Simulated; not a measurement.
**BrHOSi: interaction energy of a dimer with the counterpoise correction in Python**

A script is to give the interaction energy of a dimer with the counterpoise correction; the system is BrHOSi.

Computed with an electronic-structure code through its Python package. Level of theory: PBE0+D4/def2-SVP.

## 1. Starting point

Bond lengths: O1–Si2 1.609 Å, Si2–Br3 2.183 Å, O1–H4 1.028 Å. Angles: O1–Si2–Br3 104.4°, Si2–O1–H4 118.5°.

No structure file is read: the coordinates are typed or built in the script.

## 2. The script

The input, dimer.py:

```python
"""Interaction energy of two BrHOSi molecules, with the counterpoise correction."""

import dft

config = {
    "basis": "def2-SVP",
    "xc": "pbe0",
    "dispersion": "d4",
}

FIRST = [
    ("O", (-0.9179, 0.4474, -0.4409)),
    ("Si", (-0.5522, -0.7695, 0.5454)),
    ("Br", (1.6247, -0.7146, 0.6929)),
    ("H", (-0.1547, 1.0368, -0.7973)),
]
SECOND = [
    ("O", (1.2098, -4.8765, 0.1125)),
    ("Si", (0.3245, -4.3682, 1.3556)),
    ("Br", (0.3095, -6.0563, 2.7389)),
    ("H", (1.6267, -5.8151, 0.158)),
]

def energy(atoms, ghosts=()):
    molecule = dft.Crystal.molecule()
    for symbol, xyz in atoms:
        molecule = molecule.atom(symbol, xyz)
    calc = (
        molecule.calculation()
        .basis(gaussian=config["basis"])
        .functional(config["xc"], dispersion=config["dispersion"])
    )
    deck = calc.input()
    if ghosts:
        deck = deck.set(dft.key.basis.gaussian.ghost_atoms, [{"symbol": s, "position_ang": list(xyz)} for s, xyz in ghosts])
    return dft.Session.from_dict(deck).plan().execute().report["free_energy_ev"]

# monomers in their own basis and in the basis of the dimer
both = energy(FIRST + SECOND)
alone = energy(FIRST) + energy(SECOND)
ghosted = energy(FIRST, SECOND) + energy(SECOND, FIRST)
print(f"dimer {both:.6f} eV")
print(f"interaction, uncorrected   {(both - alone):8.3f} eV")
print(f"interaction, counterpoise  {(both - ghosted):8.3f} eV")
print(f"basis-set superposition    {(alone - ghosted):8.3f} eV")
```

## 3. What the engine is handed

The package turns the script's settings into the engine's input (first run):

```yaml
crystal:
  periodic: [false, false, false]
  atoms:
    - { symbol: O, position_ang: [-0.9179, 0.4474, -0.4409] }
    - { symbol: Si, position_ang: [-0.5522, -0.7695, 0.5454] }
    - { symbol: Br, position_ang: [1.6247, -0.7146, 0.6929] }
    - { symbol: H, position_ang: [-0.1547, 1.0368, -0.7973] }
    - { symbol: O, position_ang: [1.2098, -4.8765, 0.1125] }
    - { symbol: Si, position_ang: [0.3245, -4.3682, 1.3556] }
    - { symbol: Br, position_ang: [0.3095, -6.0563, 2.7389] }
    - { symbol: H, position_ang: [1.6267, -5.8151, 0.158] }
basis:
  gaussian:
    orbitals: def2-SVP
hamiltonian:
  xc: pbe0
  dispersion: d4
```

## 4. Launch

Run with:

```console
python dimer.py
```

Output:

```text
dimer -159924.992800 eV
interaction, uncorrected     -0.093 eV
interaction, counterpoise    -0.057 eV
basis-set superposition       0.036 eV
```

Wall time 19 s (1 thread of Arm Neoverse V1, shared host); peak memory 0.44 GiB.

## 5. What changed from run to run

The engine's inputs for some of the other runs:

Run 3, against run 1:

```diff
@@ -4,4 +3,0 @@
-    - { symbol: O, position_ang: [-0.9179, 0.4474, -0.4409] }
-    - { symbol: Si, position_ang: [-0.5522, -0.7695, 0.5454] }
-    - { symbol: Br, position_ang: [1.6247, -0.7146, 0.6929] }
-    - { symbol: H, position_ang: [-0.1547, 1.0368, -0.7973] }
```

Run 4, against run 1:

```diff
@@ -8,4 +7,0 @@
-    - { symbol: O, position_ang: [1.2098, -4.8765, 0.1125] }
-    - { symbol: Si, position_ang: [0.3245, -4.3682, 1.3556] }
-    - { symbol: Br, position_ang: [0.3095, -6.0563, 2.7389] }
-    - { symbol: H, position_ang: [1.6267, -5.8151, 0.158] }
@@ -14,0 +11,5 @@
+    ghost_atoms:
+      - { symbol: O, position_ang: [1.2098, -4.8765, 0.1125] }
+      - { symbol: Si, position_ang: [0.3245, -4.3682, 1.3556] }
+      - { symbol: Br, position_ang: [0.3095, -6.0563, 2.7389] }
+      - { symbol: H, position_ang: [1.6267, -5.8151, 0.158] }
```

Run 5, against run 1:

```diff
@@ -4,4 +3,0 @@
-    - { symbol: O, position_ang: [-0.9179, 0.4474, -0.4409] }
-    - { symbol: Si, position_ang: [-0.5522, -0.7695, 0.5454] }
-    - { symbol: Br, position_ang: [1.6247, -0.7146, 0.6929] }
-    - { symbol: H, position_ang: [-0.1547, 1.0368, -0.7973] }
@@ -14,0 +11,5 @@
+    ghost_atoms:
+      - { symbol: O, position_ang: [-0.9179, 0.4474, -0.4409] }
+      - { symbol: Si, position_ang: [-0.5522, -0.7695, 0.5454] }
+      - { symbol: Br, position_ang: [1.6247, -0.7146, 0.6929] }
+      - { symbol: H, position_ang: [-0.1547, 1.0368, -0.7973] }
```

## 6. Run by run

The 5 runs, in the order started:

```csv
run,system,ghost atoms,energy (eV),SCF cycles,CPU time (s)
1,Br2H2O2Si2,not set,-159924.9928,18,7.5
2,BrHOSi,not set,-79962.4498,16,1.5
3,BrHOSi,not set,-79962.4498,16,1.6
4,BrHOSi,a list of 4,-79962.4726,16,4.2
5,BrHOSi,a list of 4,-79962.4630,16,3.9
```

Totals carry meaning only in balanced differences at one level of theory.

## 7. Summary of results

```
                        quantity      value
 interaction energy, uncorrected  -0.093 eV
interaction energy, counterpoise  -0.057 eV
                   runs compared          5
```

In words: The counterpoise correction takes away 39 % of the apparent binding. Uncorrected it is -0.093 eV, with the counterpoise correction -0.057 eV; the difference, 0.04 eV, is the superposition error. The dimer is a generated trial pose of unrelaxed monomers, not a minimum, so the figure is no binding energy, and the basis set is small.
